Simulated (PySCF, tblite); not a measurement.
# C6H15BO2: geometry, infrared bands and NMR shifts

Wanted: the infrared bands and NMR shifts of C6H15BO2 (`CC(C)C[C@H](C)B(O)O`), by calculation.

The runs use tblite 0.8.0 and PySCF 2.14.0, with density-fitted response routines of our own; the level of theory stands in each step. All values are computed, except where a source is named. Atoms are numbered from 0 throughout.

## Step 1: The molecule as given

24 atoms, charge 0, multiplicity 1; geometry from: force field or distance geometry start.

Bonds of the start (Å): C0–C1 1.53, C1–C2 1.54, C1–C3 1.49, C3–C4 1.48, C4–C5 1.51, C4–B6 1.60, B6–O7 1.46, B6–O8 1.47, C0–H9 1.12, C0–H10 1.13, C0–H11 1.10, C1–H12 1.09, C2–H13 1.10, C2–H14 1.10, C2–H15 1.12, C3–H16 1.12, C3–H17 1.14, C4–H18 1.10, C5–H19 1.10, C5–H20 1.11, C5–H21 1.12, O7–H22 1.02, O8–H23 1.00.

## Step 2: Relaxing the molecule with GFN2-xTB

Job settings and geometry (Å):

```
{"job": {"kind": "relax", "xc": "GFN2-xTB", "basis": "xTB"}, "charge": 0, "multiplicity": 1}
C      1.863600    -1.260400     0.053700
C      1.414800     0.063600    -0.565400
C      2.514200     1.048500    -0.124700
C      0.179000     0.514100     0.124500
C     -0.999600    -0.378700     0.075900
C     -1.525700    -0.676400    -1.311300
B     -2.192400     0.354300     0.852400
O     -2.376000     1.795700     0.681600
O     -3.392400    -0.476000     1.051300
H      0.991000    -1.955200     0.045800
H      2.087700    -1.089300     1.143300
H      2.737400    -1.684300    -0.465800
H      1.329400    -0.010200    -1.646700
H      2.303600     2.037800    -0.558500
H      3.514900     0.700300    -0.437200
H      2.476100     1.131700     0.994200
H     -0.052000     1.541400    -0.256800
H      0.470400     0.705000     1.205200
H     -0.870700    -1.339000     0.601700
H     -0.787000    -1.172600    -1.959000
H     -1.964500     0.200500    -1.822100
H     -2.367600    -1.407900    -1.169300
H     -2.070000     2.256300     1.535600
H     -3.295700    -0.879600     1.959000
```

Run with:

```sh
> OMP_NUM_THREADS=1 python probes_run.py task.json out
```

One launch serves the whole session: the jobs run in the order shown.

Standard output:

```text
step      E/eV     max force
  0    -812.92202    3.410
  1    -813.56934    1.913
  2    -813.78274    0.908
  3    -813.83868    0.881
  4    -813.91861    0.832
  5    -813.96759    0.866
  6    -814.03816    1.234
  7    -814.11403    1.210
  8    -814.21323    1.139
  9    -814.29390    0.910
 10    -814.35383    1.037
 11    -814.40518    1.395
 12    -814.46693    1.035
 13    -814.53929    0.673
 14    -814.60089    0.618
 15    -814.64786    0.631
 16    -814.70284    0.797
 17    -814.74811    0.956
 18    -814.78605    0.766
 19    -814.82531    1.180
 20    -814.87655    0.455
 21    -814.91279    0.774
 22    -814.94159    0.603
 23    -814.96195    0.545
 24    -814.98204    0.293
 25    -814.99326    0.246
 26    -815.00018    0.224
 27    -815.00477    0.151
 28    -815.01053    0.175
 29    -815.01585    0.158
 30    -815.02060    0.163
 31    -815.02434    0.218
 32    -815.02818    0.245
 33    -815.03247    0.233
 34    -815.03690    0.190
 35    -815.04120    0.202
 36    -815.04574    0.179
 37    -815.05066    0.162
 38    -815.05510    0.158
 39    -815.05801    0.129
 40    -815.05990    0.120
 41    -815.06172    0.110
 42    -815.06407    0.112
 43    -815.06706    0.133
 44    -815.07035    0.132
 45    -815.07353    0.233
 46    -815.07655    0.176
 47    -815.07920    0.201
 48    -815.08137    0.113
 49    -815.08301    0.104
 50    -815.08422    0.059
 51    -815.08507    0.056
 52    -815.08575    0.044
 53    -815.08619    0.036
 54    -815.08645    0.032
 55    -815.08665    0.028
 56    -815.08686    0.037
 57    -815.08710    0.032
 58    -815.08732    0.036
 59    -815.08750    0.035
 60    -815.08771    0.037
 61    -815.08795    0.039
 62    -815.08817    0.035
 63    -815.08830    0.021
 64    -815.08838    0.015
 65    -815.08845    0.018
 66    -815.08854    0.023
 67    -815.08862    0.018
 68    -815.08867    0.016
 69    -815.08871    0.016
 70    -815.08877    0.020
 71    -815.08885    0.028
 72    -815.08897    0.030
 73    -815.08909    0.020
 74    -815.08917    0.021
 75    -815.08923    0.019
 76    -815.08929    0.022
 77    -815.08935    0.021
 78    -815.08941    0.015
 79    -815.08946    0.020
 80    -815.08951    0.023
 81    -815.08955    0.025
 82    -815.08959    0.018
 83    -815.08962    0.013
 84    -815.08964    0.013
 85    -815.08968    0.018
 86    -815.08971    0.020
 87    -815.08975    0.015
 88    -815.08977    0.014
 89    -815.08980    0.013
 90    -815.08983    0.017
 91    -815.08985    0.014
 92    -815.08987    0.010
 93    -815.08990    0.011
 94    -815.08994    0.016
 95    -815.08999    0.022
 96    -815.09005    0.019
 97    -815.09009    0.014
 98    -815.09013    0.013
 99    -815.09016    0.014
100    -815.09019    0.015
101    -815.09023    0.014
102    -815.09027    0.014
103    -815.09030    0.012
104    -815.09033    0.012
105    -815.09034    0.010
106    -815.09036    0.009
```

Along the way: (not every step is listed)

| step | energy from step 0 (eV) | largest force (eV/Å) |
| --- | --- | --- |
| 0 | 0.0000 | 3.4096 |
| 1 | -0.6473 | 1.9127 |
| 2 | -0.8607 | 0.9083 |
| 3 | -0.9167 | 0.8814 |
| 4 | -0.9966 | 0.8320 |
| 5 | -1.0456 | 0.8660 |
| 6 | -1.1161 | 1.2342 |
| 7 | -1.1920 | 1.2097 |
| 8 | -1.2912 | 1.1394 |
| 17 | -1.8261 | 0.9560 |
| 26 | -2.0782 | 0.2238 |
| 35 | -2.1192 | 0.2016 |
| 44 | -2.1483 | 0.1323 |
| 53 | -2.1642 | 0.0355 |
| 62 | -2.1662 | 0.0351 |
| 71 | -2.1668 | 0.0281 |
| 80 | -2.1675 | 0.0229 |
| 89 | -2.1678 | 0.0132 |
| 98 | -2.1681 | 0.0133 |
| 101 | -2.1682 | 0.0140 |
| 102 | -2.1683 | 0.0139 |
| 103 | -2.1683 | 0.0124 |
| 104 | -2.1683 | 0.0124 |
| 105 | -2.1683 | 0.0103 |
| 106 | -2.1683 | 0.0087 |

Close pairs (by a distance rule), those that changed most:

| bond | before (Å) | after (Å) | change (Å) |
| --- | --- | --- | --- |
| B6–O7 | 1.463 | 1.346 | -0.117 |
| B6–O8 | 1.473 | 1.364 | -0.109 |
| O7–H22 | 1.017 | 0.958 | -0.059 |
| C3–C4 | 1.479 | 1.536 | +0.056 |
| C1–C3 | 1.485 | 1.533 | +0.048 |
| C3–H17 | 1.135 | 1.093 | -0.043 |
| O8–H23 | 0.998 | 0.955 | -0.043 |
| C0–H10 | 1.125 | 1.088 | -0.037 |

The final coordinates are the input of the step that follows.

## Step 3: Infrared spectrum with GFN2-xTB

Job settings and geometry (Å):

```
{"job": {"kind": "ir", "xc": "GFN2-xTB", "basis": "xTB"}, "charge": 0, "multiplicity": 1}
C      1.867184    -1.338256     0.149690
C      1.456991     0.004433    -0.450218
C      2.607652     1.001354    -0.315536
C      0.208400     0.581791     0.226703
C     -1.061381    -0.279260     0.161855
C     -1.469033    -0.575085    -1.290663
B     -2.290491     0.442782     0.915035
O     -2.363391     1.786593     0.940205
O     -3.299552    -0.255527     1.510494
H      1.115406    -2.100660    -0.036494
H      2.005627    -1.244103     1.224870
H      2.804262    -1.676549    -0.288207
H      1.254363    -0.134766    -1.516419
H      2.331793     1.965536    -0.736156
H      3.492444     0.640110    -0.835888
H      2.862418     1.146428     0.732431
H     -0.022094     1.547888    -0.225167
H      0.440421     0.765691     1.278491
H     -0.854374    -1.239602     0.649126
H     -0.732618    -1.202799    -1.786976
H     -1.565135     0.355106    -1.845432
H     -2.428382    -1.089728    -1.321429
H     -3.140708     2.126355     1.386239
H     -3.231537    -1.207967     1.481001
```

Standard output:

```text
mode    cm-1     km/mol
  1       5.8      1.38
  2      51.0      0.09
  3      85.4      0.34
  4     109.6      1.01
  5     182.7      0.07
  6     201.0      0.11
  7     225.6      0.49
  8     230.8      0.07
  9     249.4      1.01
 10     290.4      2.34
 11     330.3      0.20
 12     392.9      6.20
 13     429.1      0.70
 14     469.4     21.92
 15     497.5      2.44
 16     549.1     73.43
 17     575.0      0.79
 18     646.0    293.03
 19     748.2      8.57
 20     862.7      2.16
 21     880.5      0.46
 22     937.6     25.65
 23     947.6     20.68
 24     955.4     88.70
 25     961.3    146.22
 26     985.4      0.60
 27     993.0      2.70
 28    1020.1      8.30
 29    1054.4     15.27
 30    1121.3      5.05
 31    1148.7     22.49
 32    1173.1     74.83
 33    1187.3      6.15
 34    1203.7    190.16
 35    1245.5     99.58
 36    1272.3     86.23
 37    1303.5     72.26
 38    1310.6    207.38
 39    1321.3     46.84
 40    1339.4      0.95
 41    1370.4      2.82
 42    1405.4      1.03
 43    1410.5      3.19
 44    1421.5      1.42
 45    1489.9      0.21
 46    1500.1      1.86
 47    1502.6      1.14
 48    1507.2      4.99
 49    1509.4      0.26
 50    1510.6      1.19
 51    1515.1      3.10
 52    2916.1     57.92
 53    2943.6     24.74
 54    2967.3     66.09
 55    2991.7     29.90
 56    3011.1     58.31
 57    3022.1      0.75
 58    3024.6      8.77
 59    3026.2     22.97
 60    3027.0    125.64
 61    3032.2     81.88
 62    3037.2     22.53
 63    3038.2     51.56
 64    3043.3     39.00
 65    3604.0     12.11
 66    3656.3     12.47
```

Which atoms move in the most intense modes:

| cm⁻¹ | km/mol | atoms |
| --- | --- | --- |
| 646 | 293.0 | H22 56 %, B6 25 %, O7 11 % |
| 955 | 88.7 | H22 48 %, O8 13 %, H23 10 % |
| 961 | 146.2 | H23 53 %, O7 17 % |
| 1204 | 190.2 | B6 28 %, H18 19 % |
| 1246 | 99.6 | H16 22 %, B6 13 %, C4 11 % |
| 1272 | 86.2 | H17 18 %, H18 18 %, B6 17 %, C4 11 % |
| 1311 | 207.4 | B6 44 %, H18 26 %, O7 11 % |
| 3027 | 125.6 | H14 36 %, H10 23 %, H11 18 % |

## Step 4: Shielding tensors: PBE0/pcSseg-1

Settings changed since step 3:

```diff
@@ -1,2 +1,2 @@
-{"job": {"kind": "ir", "xc": "GFN2-xTB", "basis": "xTB"}, "charge": 0, "multiplicity": 1}
+{"job": {"kind": "nmr", "xc": "PBE0", "basis": "pcSseg-1"}, "charge": 0, "multiplicity": 1}
 C      1.867184    -1.338256     0.149690
```

With the program's defaults for keys left out, this is: GIAO PBE0/pcSseg-1 NMR shielding, non-relativistic, gas phase.

Standard output:

```text
coarse grid: 19080 points
cycle   1  E = -412.3116717436  dE =  9.253e-01  |g| = 9.325e-01  |ddm| = 4.079e+00
cycle   2  E = -412.2037673353  dE =  1.079e-01  |g| = 1.226e+00  |ddm| = 1.517e+00
cycle   3  E = -412.4835360074  dE = -2.798e-01  |g| = 8.523e-02  |ddm| = 8.840e-01
cycle   4  E = -412.4848020397  dE = -1.266e-03  |g| = 3.605e-02  |ddm| = 8.647e-02
cycle   5  E = -412.4850971189  dE = -2.951e-04  |g| = 6.319e-03  |ddm| = 3.264e-02
cycle   6  E = -412.4851049854  dE = -7.867e-06  |g| = 2.303e-03  |ddm| = 7.082e-03
final grid: 181456 points
cycle   7  E = -412.5584531985  dE = -7.698e-05  |g| = 1.236e-02  |ddm| = 3.863e-02
cycle   8  E = -412.5584303057  dE =  2.289e-05  |g| = 1.618e-02  |ddm| = 2.282e-02
cycle   9  E = -412.5584887012  dE = -5.840e-05  |g| = 1.109e-03  |ddm| = 1.293e-02
cycle  10  E = -412.5584889230  dE = -2.218e-07  |g| = 3.210e-04  |ddm| = 9.272e-04
cycle  11  E = -412.5584889427  dE = -1.972e-08  |g| = 7.956e-05  |ddm| = 2.988e-04
cycle  12  E = -412.5584889438  dE = -1.093e-09  |g| = 3.566e-05  |ddm| = 8.879e-05
cycle  13  E = -412.5584889440  dE = -2.327e-10  |g| = 6.326e-06  |ddm| = 2.441e-05
converged SCF energy = -412.5584889440

GIAO shielding tensors (ppm)
atom      isotropic    diamagn.    paramagn.     s11        s22        s33       span
  0 C      165.777     249.149     -83.373    150.552    160.278    186.501     35.949
  1 C      160.090     246.369     -86.279    153.927    161.047    165.296     11.369
  2 C      160.039     246.816     -86.777    140.443    151.422    188.251     47.808
  3 C      142.984     250.767    -107.783    126.011    140.723    162.216     36.205
  4 C      165.291     254.040     -88.748    158.670    163.945    173.259     14.588
  5 C      170.971     248.759     -77.788    156.502    170.247    186.166     29.664
  6 B       70.402     196.009    -125.607     49.437     69.402     92.366     42.929
  7 O      222.118     387.130    -165.011    125.011    258.800    282.544    157.534
  8 O      210.881     385.241    -174.360    107.342    255.324    269.977    162.635
  9 H       30.453      32.678      -2.225     24.925     30.455     35.979     11.054
 10 H       31.473      32.103      -0.630     28.183     29.171     37.065      8.882
 11 H       30.792      30.659       0.133     26.374     28.219     37.783     11.409
 12 H       30.157      34.117      -3.960     25.826     30.249     34.395      8.569
 13 H       30.638      30.308       0.330     25.911     28.655     37.346     11.435
 14 H       30.581      29.411       1.170     26.056     27.887     37.800     11.744
 15 H       31.018      30.565       0.453     27.742     28.947     36.366      8.624
 16 H       30.097      35.278      -5.181     24.501     31.223     34.565     10.064
 17 H       30.740      35.459      -4.718     25.669     31.979     34.574      8.905
 18 H       30.955      36.743      -5.788     26.463     31.808     34.594      8.131
 19 H       30.382      32.280      -1.898     25.014     30.379     35.751     10.737
 20 H       31.104      31.784      -0.680     27.656     28.654     37.003      9.348
 21 H       30.861      30.789       0.072     25.887     28.939     37.757     11.871
 22 H       27.738      28.569      -0.831     21.690     22.986     38.538     16.848
 23 H       27.854      33.139      -5.285     21.711     25.650     36.202     14.491
```

It took 48 s on 1 thread of Arm Neoverse V2, shared host; peak memory 0.95 GiB.

Shifts follow as δ = σ(reference) − σ, with reference shieldings (ppm) from runs at the same level and on the same kind of geometry: ¹H TMS 31.72, ¹³C TMS 186.9, ¹⁷O H2O 336.1, ¹¹B BF3·OEt2 100.1. The references are single molecules in the gas phase, so shifts against H2O, NH3, PH3, H3PO4 or CFCl3 are not on the usual liquid scales and can be off by tens of ppm. Atoms listed in one row are averaged.

| atoms | environment | σ (ppm) | δ (ppm) | δ scaled to CDCl3 |
| --- | --- | --- | --- | --- |
| C3 | sp3 CH2 | 143.0 | 43.9 | 41.0 |
| C2 | methyl carbon | 160.0 | 26.9 | 24.3 |
| C1 | sp3 CH | 160.1 | 26.8 | 24.3 |
| C4 | sp3 CH bonded to B | 165.3 | 21.6 | 19.2 |
| C0 | methyl carbon | 165.8 | 21.1 | 18.7 |
| C5 | methyl carbon | 171.0 | 16.0 | 13.7 |
| H22, H23 | hydrogen on an oxygen bonded to B | 27.80 | 3.92 | – |
| H16 | hydrogen on an sp3 CH2 | 30.10 | 1.62 | 1.63 |
| H12 | hydrogen on an sp3 CH | 30.16 | 1.56 | 1.58 |
| H17 | hydrogen on an sp3 CH2 | 30.74 | 0.98 | 1.03 |
| H13, H14, H15 | hydrogen on a methyl carbon | 30.75 | 0.97 | 1.02 |
| H19, H20, H21 | hydrogen on a methyl carbon | 30.78 | 0.93 | 0.99 |
| H9, H10, H11 | hydrogen on a methyl carbon | 30.91 | 0.81 | 0.87 |
| H18 | hydrogen on an sp3 CH bonded to B | 30.95 | 0.76 | 0.82 |
| B6 | boron bonded to C, 2 O | 70.4 | 29.7 | – |
| O7, O8 | oxygen bonded to B, H | 216.5 | 119.6 | – |

The scaled column applies a straight-line fit of computed shieldings to shifts measured in CDCl3 (root-mean-square error 0.16 ppm for H, 1.9 ppm for C).

Charges from the same density, by scheme (e):

| atoms | Mulliken | IAO | Hirshfeld | ESP fit |
| --- | --- | --- | --- | --- |
| C0 | -0.22 | -0.42 | -0.12 | -0.64 |
| C1 | -0.39 | -0.09 | -0.02 | 0.63 |
| C2 | -0.20 | -0.41 | -0.12 | -0.60 |
| C3 | -0.13 | -0.24 | -0.07 | -0.54 |
| C4 | -0.52 | -0.26 | -0.10 | 0.23 |
| C5 | -0.24 | -0.41 | -0.12 | -0.45 |
| B6 | 0.59 | 0.51 | 0.25 | 0.60 |
| O7, O8 | -0.41 | -0.55 | -0.26 | -0.71 |

Mayer bond orders: C0–C1 1.02, C1–C2 1.05, C1–C3 1.00, C3–C4 1.02, C4–C5 1.03, C4–B6 0.91, B6–O7 1.25, B6–O8 1.22.

## Step 5: Summary of results

| quantity | value |
| --- | --- |
| strongest single infrared mode (GFN2-xTB) | 646 cm⁻¹, 293 km/mol |
| zero-point energy (GFN2-xTB) | 131.5 kcal/mol |
| ¹³C shifts against TMS (PBE0/pcSseg-1) | 43.9, 26.9, 26.8, 21.6, 21.1, 16.0 ppm |
| ¹H shifts against TMS (PBE0/pcSseg-1, means over atoms taken as alike) | 3.92, 1.62, 1.56, 0.98, 0.97, 0.93, 0.81, 0.76 ppm |
| ¹¹B shifts against BF3·OEt2 (PBE0/pcSseg-1) | 29.7 ppm |
| ¹⁷O shifts against H2O (PBE0/pcSseg-1, means over atoms taken as alike) | 119.6 ppm |

Over 106 steps the energy fell by 2.168 eV; of the close pairs, B6–O7 changed most, 1.463 to 1.346 Å. No mode is imaginary among the 66: a minimum at this level. The strongest single mode, at 646 cm⁻¹, moves mainly H22. Unscaled tight-binding wavenumbers are off by several per cent, some by more. Its intensities can rank the bands wrongly. At PBE0/pcSseg-1: The largest span, 160 ppm, is at O7, O8, where the paramagnetic term is -170 ppm.
